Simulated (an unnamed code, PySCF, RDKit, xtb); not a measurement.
# TaH3SO3: ranking a sample of isomers, part 2 of 2

Which of a sample of isomers of TaH3SO3 is the most stable in the gas at 298.15 K, and what are its properties? The sample is small against all isomers, and the most stable one of this formula need not be in it. One structure proposed beforehand is put among the starts (marked given), to see whether the search confirms or beats it.

xtb, the unnamed code and PySCF; isolated molecules. Earlier steps stand in the parts before.

**13. The ranking**

Energies in kcal/mol from c951ar; G adds the thermal terms to the CCSD(T)/def2-SVP + MP2/def2-TZVPP - MP2/def2-SVP energy. The columns left of the relaxed level are at the tight-binding geometries, except for labels with r, relaxed at the screening level.

| label | SMILES | spin | r2SCAN-D4/def2-SVP | PBE0-D4/def2-SVP | HF/def2-SVP | MP2/def2-SVP | CCSD(T)/def2-SVP + MP2/def2-TZVPP - MP2/def2-SVP | G | share at equilibrium | T1 |
| --- | --- | --- | --- | --- | --- | --- | --- | --- | --- | --- |
| c951ar | [OH][Ta]([OH])([OH])[S] ‡ | singlet | 0.0 | 0.0 | 0.0 | 0.0 | 0.0 | 0.0 | 100.0 % | 0.021 |
| c951art | [OH][Ta]([OH])([OH])[S] ‡ | triplet | 101.5 | 68.0 | 44.1 | 81.6 | 72.5 | 70.0 | < 0.1 % | 0.023 |

‡ marks the bonded skeleton alone, with all bonds drawn single: no Lewis structure was assigned that passes a check against the bond lengths.

Lowest found: c951ar, `[OH][Ta]([OH])([OH])[S]` ‡, a singlet of point group C3v. Bond lengths: O1–Ta5 1.893 Å, O2–Ta5 1.893 Å, O3–Ta5 1.893 Å, S4–Ta5 2.173 Å, O1–H6 0.961 Å, O2–H7 0.961 Å, O3–H8 0.961 Å. Angles: O1–Ta5–O2 109.4°, O1–Ta5–O3 109.4°, O1–Ta5–S4 109.6°, O2–Ta5–O3 109.4°, O2–Ta5–S4 109.5°, O3–Ta5–S4 109.5°, Ta5–O1–H6 136.3°, Ta5–O2–H7 136.3°, Ta5–O3–H8 136.3°.

```xyz
8

O    -1.0139    1.5583    0.1139
O     0.9077   -0.3483    1.6044
O    -1.0518   -1.4689   -0.5058
S     1.5460    0.2985   -1.5942
Ta    0.0501    0.0007   -0.0470
H    -1.0521    2.4204   -0.3085
H     1.8141   -0.4234    1.9141
H    -1.1081   -2.0944   -1.2328
```

‡ marks the bonded skeleton alone, with all bonds drawn single: no Lewis structure was assigned that passes a check against the bond lengths.

**14. Density, orbitals and dipole (PBE0/def2-TZVPD)**

File input.yaml:

```yaml
crystal:
  periodic: [false, false, false]
  atoms:
    - {symbol: O, position_ang: [-1.013882, 1.558342, 0.113898]}
    - {symbol: O, position_ang: [0.907724, -0.348308, 1.604402]}
    - {symbol: O, position_ang: [-1.051809, -1.468869, -0.505817]}
    - {symbol: S, position_ang: [1.546034, 0.298489, -1.594237]}
    - {symbol: Ta, position_ang: [0.050148, 0.000686, -0.047009]}
    - {symbol: H, position_ang: [-1.052074, 2.420404, -0.308451]}
    - {symbol: H, position_ang: [1.814052, -0.423420, 1.914122]}
    - {symbol: H, position_ang: [-1.108092, -2.094425, -1.232806]}
basis:
  gaussian: {orbitals: def2-TZVPD}
hamiltonian: {xc: pbe0}
output: {forces: true, orbitals: {seedname: orbitals}}
```

Command:

```console
$ dft run input.yaml --threads 2 --pin off --max-ram 5220MiB --events-out events.jsonl --progress --plain --runs-dir runs
```

The log of the run, cut to the lines that bear on the results:

```text
Warning: RAYON_NUM_THREADS=2 ignored (pool sized by the plan → 2); use --threads N
Functional definition: PBE0
  name "PBE0"
[...]
1455 factors; their error is unknown
[...]
mean field -18576.21434842 eV, -682.6632858943 hartree, gradient 4.5e-5 eV, S^2 0.000000; 0 other end points of the search recorded, 0 dependent functions left out
[...]
reference -18576.21440317 eV, -682.6632879061 hartree; 28, 28 occupied and 208, 208 virtual orbitals, 1455 factors
[...]
Atom 3 at     1.546034     0.298489    -1.594237 Å, force    -0.101608    -0.020174     0.105077 eV/Å
Atom 4 at     0.050148     0.000686    -0.047009 Å, force     0.274037     0.054346    -0.283374 eV/Å
Atom 5 at    -1.052074     2.420404    -0.308451 Å, force     0.077880    -0.217342     0.043110 eV/Å
Atom 6 at     1.814052    -0.423420     1.914122 Å, force    -0.175166     0.033603    -0.152778 eV/Å
Atom 7 at    -1.108092    -2.094425    -1.232806 Å, force     0.082559     0.180994     0.124843 eV/Å
Dipole moment:    -0.152332    -0.030281     0.157544 e Å
```

Wall time 9.6 s (2 threads of Arm Neoverse V1, shared host); peak memory 0.71 GiB.

**15. Frequencies after a tight-binding relaxation (GFN2-xTB)**

File start.xyz:

```xyz
8
c951ar
O     -1.013882     1.558342     0.113898
O      0.907724    -0.348308     1.604402
O     -1.051809    -1.468869    -0.505817
S      1.546034     0.298489    -1.594237
Ta     0.050148     0.000686    -0.047009
H     -1.052074     2.420404    -0.308451
H      1.814052    -0.423420     1.914122
H     -1.108092    -2.094425    -1.232806
```

Command:

```console
$ xtb start.xyz --gfn 2 --ohess tight
```

The log of the run, cut to the lines that bear on the results:

```text
[...]
         ::                     SUMMARY                     ::
         :::::::::::::::::::::::::::::::::::::::::::::::::::::
         :: total energy             -18.997553831082 Eh    ::
         :: gradient norm              0.000202104313 Eh/a0 ::
         :: HOMO-LUMO gap              2.873251896165 eV    ::
         ::.................................................::
         :: SCC energy               -19.083535894612 Eh    ::
         :: -> isotropic ES            0.117552706783 Eh    ::
         :: -> anisotropic ES         -0.005794532553 Eh    ::
         :: -> anisotropic XC          0.002396275193 Eh    ::
         :: -> dispersion             -0.005030899994 Eh    ::
         :: repulsion energy           0.085982063531 Eh    ::
         :: add. restraining           0.000000000000 Eh    ::
         :: total charge              -0.000000000000 e     ::
         :::::::::::::::::::::::::::::::::::::::::::::::::::::
[...]
          | TOTAL ENERGY              -18.997553831081 Eh   |
          | TOTAL ENTHALPY            -18.951858107921 Eh   |
          | TOTAL FREE ENERGY         -18.996690440156 Eh   |
          | GRADIENT NORM               0.000202068880 Eh/α |
[...]
```

**16. Electronic excitations (TD-CAM-B3LYP/def2-SVPD)**

An in-house driver calls PySCF's response routines at TD-CAM-B3LYP/def2-SVPD; it has no typed input.

The log of the run:

```text
coarse grid: 38152 points
cycle   1  E = -682.1171191270  dE = -1.258e+01  |g| = 1.358e+00  |ddm| = 8.221e+00
cycle   2  E = -681.7817282122  dE =  3.354e-01  |g| = 1.785e+00  |ddm| = 2.854e+00
cycle   3  E = -682.5349763376  dE = -7.532e-01  |g| = 1.435e-01  |ddm| = 1.717e+00
cycle   4  E = -682.5389652229  dE = -3.989e-03  |g| = 8.204e-02  |ddm| = 2.944e-01
cycle   5  E = -682.5404005046  dE = -1.435e-03  |g| = 2.897e-02  |ddm| = 9.012e-02
cycle   6  E = -682.5406204678  dE = -2.200e-04  |g| = 5.294e-03  |ddm| = 3.561e-02
cycle   7  E = -682.5406332917  dE = -1.282e-05  |g| = 1.729e-03  |ddm| = 1.093e-02
cycle   8  E = -682.5406352572  dE = -1.965e-06  |g| = 5.167e-04  |ddm| = 4.645e-03
final grid: 77040 points
cycle   9  E = -682.5406772062  dE = -1.602e-07  |g| = 4.816e-04  |ddm| = 3.180e-03
cycle  10  E = -682.5406771070  dE =  9.926e-08  |g| = 8.082e-04  |ddm| = 1.687e-03
cycle  11  E = -682.5406772982  dE = -1.913e-07  |g| = 8.571e-05  |ddm| = 1.005e-03
cycle  12  E = -682.5406773011  dE = -2.857e-09  |g| = 4.030e-05  |ddm| = 1.449e-04
cycle  13  E = -682.5406773021  dE = -1.024e-09  |g| = 2.975e-05  |ddm| = 1.135e-04
cycle  14  E = -682.5406773024  dE = -2.880e-10  |g| = 2.473e-06  |ddm| = 5.544e-05
converged SCF energy = -682.5406773024

Static polarisability (au): isotropic 73.994, principal 67.531 67.536 86.917

Singlet excitations
state   eV       nm        f      main configurations
  1   4.5473    272.7   0.00000   H->L 0.46, H-1->L+1 0.46
  2   4.7831    259.2   0.00132   H-1->L+1 0.36, H->L 0.36, H-1->L 0.12
  3   4.7832    259.2   0.00133   H-1->L 0.36, H->L+1 0.36, H-1->L+1 0.12
  4   5.7128    217.0   0.00010   H-2->L 0.93
  5   5.7133    217.0   0.00010   H-2->L+1 0.93
  6   5.7518    215.6   0.08366   H->L+1 0.33, H-1->L 0.33, H-2->L+3 0.15
  7   5.9445    208.6   0.02914   H->L+3 0.58, H->L+2 0.35
  8   5.9447    208.6   0.02914   H-1->L+3 0.58, H-1->L+2 0.35

Triplet excitations (Tamm-Dancoff, eV): 3.9914 4.2432 4.2433
```

The roots found:

| excited state | energy (eV) | strength |
| --- | --- | --- |
| 1 | 4.547 | 0.0000 |
| 2 | 4.783 | 0.0013 |
| 3 | 4.783 | 0.0013 |
| 4 | 5.713 | 0.0001 |
| 5 | 5.713 | 0.0001 |
| 6 | 5.752 | 0.0837 |
| 7 | 5.944 | 0.0291 |
| 8 | 5.945 | 0.0291 |

**17. The cation at the same geometry (PBE0/def2-TZVPD)**

input.yaml, as its differences from that of step 14:

```diff
@@ -13,3 +13,4 @@
   gaussian: {orbitals: def2-TZVPD}
+magnetization: {spin_polarized: true, initial_magnetization: 1}
+total_charge: 1
 hamiltonian: {xc: pbe0}
-output: {forces: true, orbitals: {seedname: orbitals}}
```

Command:

```console
$ dft run input.yaml --threads 2 --pin off --max-ram 5220MiB --events-out events.jsonl --progress --plain --runs-dir runs
```

The log of the run, cut to the lines that bear on the results:

```text
Warning: RAYON_NUM_THREADS=2 ignored (pool sized by the plan → 2); use --threads N
Functional definition: PBE0
  name "PBE0"
[...]
1455 factors; their error is unknown
[...]
mean field -18566.68500877 eV, -682.3130891212 hartree, gradient 9.5e-8 eV, S^2 0.755273; 4 other end points of the search recorded, 0 dependent functions left out
reference -18566.68505856 eV, -682.3130909509 hartree; 28, 27 occupied and 208, 209 virtual orbitals, 1455 factors
Total energy: -18566.68505856 eV, -682.3130909509 hartree
```

Run time: 4.9 min. Hardware: 2 threads of Arm Neoverse V1, shared host; peak memory 1.2 GiB.

Difference from the parent: 9.53 eV.

**18. The anion at the same geometry (PBE0/def2-TZVPD)**

input.yaml, as its differences from that of step 17:

```diff
@@ -12,5 +12,11 @@
 basis:
-  gaussian: {orbitals: def2-TZVPD}
-magnetization: {spin_polarized: true, initial_magnetization: 1}
-total_charge: 1
-hamiltonian: {xc: pbe0}
+  gaussian:
+    orbitals: def2-TZVPD
+total_charge: -1
+magnetization:
+  spin_polarized: true
+  initial_magnetization: 1
+hamiltonian:
+  xc: pbe0
+scf:
+  lower_state_search: off
```

Command:

```console
$ dft run input.yaml --threads 2 --pin off --max-ram 5220MiB --events-out events.jsonl --progress --plain --runs-dir runs
```

The log of the run, cut to the lines that bear on the results:

```text
Warning: RAYON_NUM_THREADS=2 ignored (pool sized by the plan → 2); use --threads N
Functional definition: PBE0
  name "PBE0"
[...]
1455 factors; their error is unknown
[...]
mean field -18575.74405268 eV, -682.6460028443 hartree, gradient 9.4e-6 eV, S^2 0.753011; 0 other end points of the search recorded, 0 dependent functions left out
reference -18575.74409496 eV, -682.6460043983 hartree; 29, 28 occupied and 207, 208 virtual orbitals, 1455 factors
Total energy: -18575.74409496 eV, -682.6460043983 hartree
Checks for a lower state left out: stability, starts, cluster_reference, orbital_swaps, neighbouring_geometries, increment
```

It took 22 s on 2 threads of Arm Neoverse V1, shared host; peak memory 0.87 GiB.

Parent less the species with the added electron: -0.47 eV. The extra electron isn't bound at this geometry, so the number measures the basis, not the molecule.

**19. The triplet at the same geometry (PBE0/def2-TZVPD)**

File input.yaml:

```yaml
crystal:
  periodic: [false, false, false]
  atoms:
    - symbol: O
      position_ang: [-1.013882, 1.558342, 0.113898]
    - symbol: O
      position_ang: [0.907724, -0.348308, 1.604402]
    - symbol: O
      position_ang: [-1.051809, -1.468869, -0.505817]
    - symbol: S
      position_ang: [1.546034, 0.298489, -1.594237]
    - symbol: Ta
      position_ang: [0.050148, 0.000686, -0.047009]
    - symbol: H
      position_ang: [-1.052074, 2.420404, -0.308451]
    - symbol: H
      position_ang: [1.814052, -0.423420, 1.914122]
    - symbol: H
      position_ang: [-1.108092, -2.094425, -1.232806]
basis:
  gaussian: {orbitals: def2-TZVPD}
magnetization: {spin_polarized: true, initial_magnetization: 2}
hamiltonian: {xc: {name: PBE0}}
```

Command:

```console
$ dft run input.yaml --threads 2 --pin off --max-ram 5220MiB --events-out events.jsonl --progress --plain --runs-dir runs
```

The log of the run, cut to the lines that bear on the results:

```text
Warning: RAYON_NUM_THREADS=2 ignored (pool sized by the plan → 2); use --threads N
Functional definition: PBE0
  name "PBE0"
[...]
1455 factors; their error is unknown
[...]
mean field -18572.18790561 eV, -682.5153168502 hartree, gradient 9.5e-6 eV, S^2 2.007495; 6 other end points of the search recorded, 0 dependent functions left out
reference -18572.18796589 eV, -682.5153190655 hartree; 29, 27 occupied and 207, 209 virtual orbitals, 1455 factors
Total energy: -18572.18796589 eV, -682.5153190655 hartree
```

It took 2.5 min on 2 threads of Arm Neoverse V1, shared host; peak memory 1.2 GiB.

It lies 4.03 eV above the singlet.

**20. What came out**

What follows sums up all 2 parts.

```
                                                   quantity                                                                             value
                                     lowest structure found                                           [OH][Ta]([OH])([OH])[S] ‡, singlet, C3v
                                              next finalist                     [OH][Ta]([OH])([OH])[S] ‡, triplet, 70.0 kcal/mol higher in G
                  share at equilibrium, among the finalists                                                                           100.0 %
                                                     funnel  8 starts, 2 minima at GFN2-xTB, 4 screening runs, 1 rescued, 3 relaxed, 2 ranked
harmonic wavenumbers, lowest and highest (PBE0-D4/def2-SVP)                                                                 156 and 3959 cm⁻¹
                        rotational constants, same geometry                                                    0.09678, 0.06683, 0.06683 cm⁻¹
                            dipole moment (PBE0/def2-TZVPD)                                                                            1.06 D
                              HOMO energy (PBE0/def2-TZVPD)                                                                          -7.51 eV
                              LUMO energy (PBE0/def2-TZVPD)                                                                          -1.13 eV
                            HOMO–LUMO gap (PBE0/def2-TZVPD)                                                                           6.39 eV
                 lowest excitation (TD-CAM-B3LYP/def2-SVPD)                                                               4.55 eV (f = 0.000)
        lowest triplet excitation, same level, Tamm-Dancoff                                                                           3.99 eV
                                 vertical ionisation energy                                                                           9.53 eV
                                 vertical electron affinity                                -0.47 eV (unbound: the value depends on the basis)
                              vertical triplet less singlet                                                                          +4.03 eV
```

`[OH][Ta]([OH])([OH])[S]` ‡ comes out lowest. A large T1 diagnostic among the finalists warns that one reference determinant may not suffice. It concerns: the winner. Spin-orbit coupling, which matters for elements this heavy, is left out. The structure proposed beforehand is the winner. The search is not exhaustive (a finite list of starts, one conformer a finalist), so a lower isomer can't be ruled out. Only 1 drawn pattern was tried, so whole families of isomers are missing, and the result ranks this sample alone.

‡ marks the bonded skeleton alone, with all bonds drawn single: no Lewis structure was assigned that passes a check against the bond lengths.
